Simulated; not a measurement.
# YbP (PbO type): the equilibrium volume

Aim: the volume at which the pressure of YbP (PbO type) vanishes. This structure was made by substitution into a known type, so it needn't be the compound's stable form.

Program: an electronic-structure code. Level of theory: DFT PBE, scalar-relativistic, plane waves, PAW. These are calculated values, not measurements.

6 further runs of the same task are left out: 4 that didn't finish, 2 set aside as unsound or not needed. Runs told in other sessions of the task aren't counted.

## (1) The structure to begin with

The structure is tetragonal, space group P4/nmm (No. 129). Conventional cell: a = 4.565 Å, b = 4.565 Å, c = 5.753 Å, α = 90.00°, β = 90.00°, γ = 90.00°. Yb (site symmetry 4mm) is surrounded by 4 P at 2.66 Å. P (site symmetry -4m2) is surrounded by 4 Yb at 2.66 Å.

Coordinates:

```cif
data_structure
_symmetry_space_group_name_H-M 'P 1'
_symmetry_Int_Tables_number 1
_cell_length_a 4.5655
_cell_length_b 4.5655
_cell_length_c 5.7529
_cell_angle_alpha 90.000
_cell_angle_beta 90.000
_cell_angle_gamma 90.000
_cell_volume 119.91
loop_
_atom_site_label
_atom_site_type_symbol
_atom_site_fract_x
_atom_site_fract_y
_atom_site_fract_z
_atom_site_occupancy
Yb1 Yb 0.50000 0.00000 0.23680 1
Yb2 Yb 0.00000 0.50000 0.76320 1
P1 P 0.00000 0.00000 0.00000 1
P2 P 0.50000 0.50000 0.00000 1
```

Starting moments: Yb 1.00 μB.

## (2) Full relaxation

input.yaml reads:

```yaml
crystal:
  lattice:
    - [4.5654632019, 0.0, 0.0]
    - [0.0, 4.5654632019, 0.0]
    - [0.0, 0.0, 5.7528636578]
  atoms:
    - { symbol: Yb, position: [0.5, 0.0, 0.2368], spin: 1.0 }
    - { symbol: Yb, position: [0.0, 0.5, 0.7632], spin: 1.0 }
    - { symbol: P, position: [0.0, 0.0, 0.0] }
    - { symbol: P, position: [0.5, 0.5, 0.0] }
basis:
  ecutwfc: 420
  ecutrho_ratio: 4
kpoints:
  mp_grid: { grid: [8, 8, 6] }
hamiltonian:
  xc: pbe
scf:
  occupations: { method: gaussian, width: 0.05 }
output:
  forces: true
  stress: true
  eigenvalues: true
  populations: true
magnetization:
  spin_polarized: true
relax:
  f_tol: 0.01
  max_steps: 60
  cell: { stress_tol: 0.04 }
```

On the command line:

```sh
> dft run input.yaml --threads 2 --pin off --max-ram 2662MiB --backend cpu --events-out ev --progress --plain --runs-dir out
```

Further steps of the session: Full relaxation once more, on the mesh of the new cell.

Q: Predict the outcome of this session. Wanted: volume; pressure; conventional cell; gap on the mesh.

As calculated:

| quantity | value |
| --- | --- |
| volume | 20.490 Å³/atom |
| pressure | 0.00 GPa |
| conventional cell | a = 5.063 Å, b = 5.063 Å, c = 3.197 Å, α = 90.00°, β = 90.00°, γ = 90.00° |
| gap on the mesh | none (metal) |

Over the 2 runs shown the cell moved from 29.98 to 20.49 Å³/atom, a change of -31.6 %, where the pressure is zero within 0.01 GPa. The shape changed strongly (edges by +11, +11, -44 %), so the end may no longer be the structure type named at the start. A run loses the moments it was seeded with; other starts can end magnetic. No U acts on the 4f shell, so its levels can lie too near the Fermi level. Spin–orbit coupling is left out, though the cell holds Yb; it splits the 4f levels.

Run times: of two timed runs behind this (PBE cell relaxation; inputs of 4 atoms), the shorter took 3.4 min of wall time and the longer 10 min, on 2 threads of Arm Neoverse V1. The hosts were shared, and the program was a development build.
